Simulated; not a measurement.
**BeTe (wurtzite type): Wannier inputs, tried as typed**

Aim: run 2 Wannier inputs for BeTe (wurtzite type) as typed, and read from each log whether it ends well.

Computed with an electronic-structure code (plane waves, PAW; the settings change from run to run, as each input shows, unless a step's input says otherwise).

2 further runs of the same task are left out: 2 that didn't finish.

### Step 1. The system as given

It takes space group P6_3mc (No. 186, hexagonal). The conventional cell has a = 3.987 Å, b = 3.987 Å, c = 6.581 Å, α = 90.00°, β = 90.00°, γ = 120.00°. Be (site symmetry 3m) is surrounded by 4 Te at 2.45 to 2.46 Å. Around Te (site symmetry 3m) lie 4 Be at 2.45 to 2.46 Å.

Structure file:

```cif
data_structure
_symmetry_space_group_name_H-M 'P 1'
_symmetry_Int_Tables_number 1
_cell_length_a 3.9866
_cell_length_b 3.9866
_cell_length_c 6.5812
_cell_angle_alpha 90.000
_cell_angle_beta 90.000
_cell_angle_gamma 120.000
_cell_volume 90.58
loop_
_atom_site_label
_atom_site_type_symbol
_atom_site_fract_x
_atom_site_fract_y
_atom_site_fract_z
_atom_site_occupancy
Be1 Be 0.33333 0.66667 0.00073 1
Be2 Be 0.66667 0.33333 0.50073 1
Te1 Te 0.33333 0.66667 0.37427 1
Te2 Te 0.66667 0.33333 0.87427 1
```

The cell was relaxed beforehand with r2SCAN; those runs aren't shown. No run includes spin-orbit coupling, which matters for Te.

### Step 2. Try 1

Contents of input.yaml:

```yaml
crystal:
  lattice:
    - [3.9866112422, 0.0, 0.0]
    - [-1.9933056211, 3.4525066107, 0.0]
    - [0.0, 0.0, 6.5812297269]
  atoms:
    - { symbol: Be, position: [0.3333333333, 0.6666666667, 0.0007251137] }
    - { symbol: Be, position: [0.6666666667, 0.3333333333, 0.5007251137] }
    - { symbol: Te, position: [0.3333333333, 0.6666666667, 0.3742748863] }
    - { symbol: Te, position: [0.6666666667, 0.3333333333, 0.8742748863] }
kpoints:
  mp_grid: { grid: [6, 6, 4] }
  band_path:
    path:
      - [[0.0, 0.0, 0.0], [0.5, -4.046610469847e-17, -1.350130318323e-35], [0.3333333333333, 0.3333333333333, -1.127146365808e-35], [0.0, 0.0, 0.0], [2.025205123001e-52, 7.875669948679e-53, 0.5], [0.5, -4.046610469847e-17, 0.5], [0.3333333333333, 0.3333333333333, 0.5], [2.025205123001e-52, 7.875669948679e-53, 0.5]]
      - [[0.5, -4.046610469847e-17, 0.5], [0.5, -4.046610469847e-17, -1.350130318323e-35]]
      - [[0.3333333333333, 0.3333333333333, 0.5], [0.3333333333333, 0.3333333333333, -1.127146365808e-35]]
    npoints: 10
hamiltonian:
  xc: pbe
scf:
  occupations: { method: fixed }
  n_extra_bands: 6
output:
  forces: false
  stress: false
  eigenvalues: true
  wannier:
    kmesh: [6, 6, 4]
    projections: [{ species: Te, l: p, shell: 5 }]
    minimise: true
    write_hr: true
    conv_tol: 1.0e-08
    max_iter: 1000
    disentanglement: { window: [15.56, -0.68] }
```

Run with:

```console
> dft run input.yaml --threads 4 --pin off --max-ram 3686MiB --backend cpu --events-out ev --progress --plain --runs-dir out
```

Output:

```text
Error: invalid value for `output.wannier.disentanglement.window`: [15.56, -0.68] eV must be finite with min < max
```

It took 0.05 s on 4 threads of Arm Neoverse V2, shared host; peak memory 0.074 GiB.

**Diagnosis.** Refused before any calculation. The outer window runs backwards. To mend it, put the lower energy first.

### Step 3. Try 2

input.yaml, as its differences from that of step 2:

```diff
@@ -29,3 +29,3 @@
     kmesh: [6, 6, 4]
-    projections: [{ species: Te, l: p, shell: 5 }]
+    projections: [{ species: Si, l: p }]
     minimise: true
@@ -34,2 +34 @@
     max_iter: 1000
-    disentanglement: { window: [15.56, -0.68] }
```

Run with:

```console
> dft run input.yaml --threads 4 --pin off --max-ram 3686MiB --backend cpu --events-out ev --progress --plain --runs-dir out
```

Output:

```text
Error: inconsistent input (output.wannier.projections[].species, crystal.atoms): output.wannier: Si is not a species of this cell
```

Run time: 0.05 s. Hardware: 4 threads of Arm Neoverse V2, shared host; peak memory 0.073 GiB.

What is wrong: Refused before any calculation. The projections name an element that isn't in the cell. To mend it, name an element of the cell.

### Step 4. Summary

| try | settings | ended | fault | time |
| --- | --- | --- | --- | --- |
| 1 | PBE, 6 functions, 6×6×4, window 15.56 to -0.68 eV | refused | the outer window runs backwards | 0.05 s |
| 2 | PBE, 0 functions, 6×6×4 | refused | the projections name an element that isn't in the cell | 0.05 s |

**Reading.** 2 refused. No run passed without a fault or warning, so no result is quoted.
